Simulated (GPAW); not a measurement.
Fe3Si:

```xyz
4
Lattice="2.8356 0.0000 0.0000 0.0000 2.8356 0.0000 0.0000 0.0000 5.5070" Properties=species:S:1:pos:R:3 pbc="T T T"
Fe    1.4178    1.4178    1.3340
Fe    0.0000    0.0000    2.7535
Fe    1.4178    1.4178    4.1730
Si    0.0000    0.0000    0.0000
```

Measurements of this composition are mostly on another form, of space group No. 225.

Base run:

```yaml
Program: GPAW 26.7.0
Functional: PBEsol
Potentials_or_basis: PAW data sets generated in the run's folder for this functional
Cutoff: 600 eV
Basis: pw
k_mesh: 7 × 7 × 4
Occupations: fermi-dirac, width 0.05 eV
Spin: collinear spin, ferromagnetic start
Starting_moments: "[3.0, 3.0, 3.0, 0.0] μB"
Hubbard_terms: Fe d U = 4 eV
```

Its results: pressure 22.0 GPa; net moment 8.21 μB per cell; site moments Fe +2.78, +3.10; Si -0.12 μB; largest force 0.031 eV/Å.

The run is repeated on the same cell with these changes: hubbard terms from Fe d U = 4 eV to Fe d U = 3 eV. What comes out?

Pressure 15.1 GPa; net moment 7.69 μB per cell; site moments Fe +2.55, +2.99; Si -0.13 μB; largest force 0.195 eV/Å.

Caveats: the U is typed as a test and isn't derived for this compound.

Cost: of two timed runs behind this (PBEsol+U band structure; inputs of 4 atoms), the shorter took 4.2 min of wall time and the longer 4.7 min, on one thread of Arm Neoverse V1. The hosts were shared with other jobs.
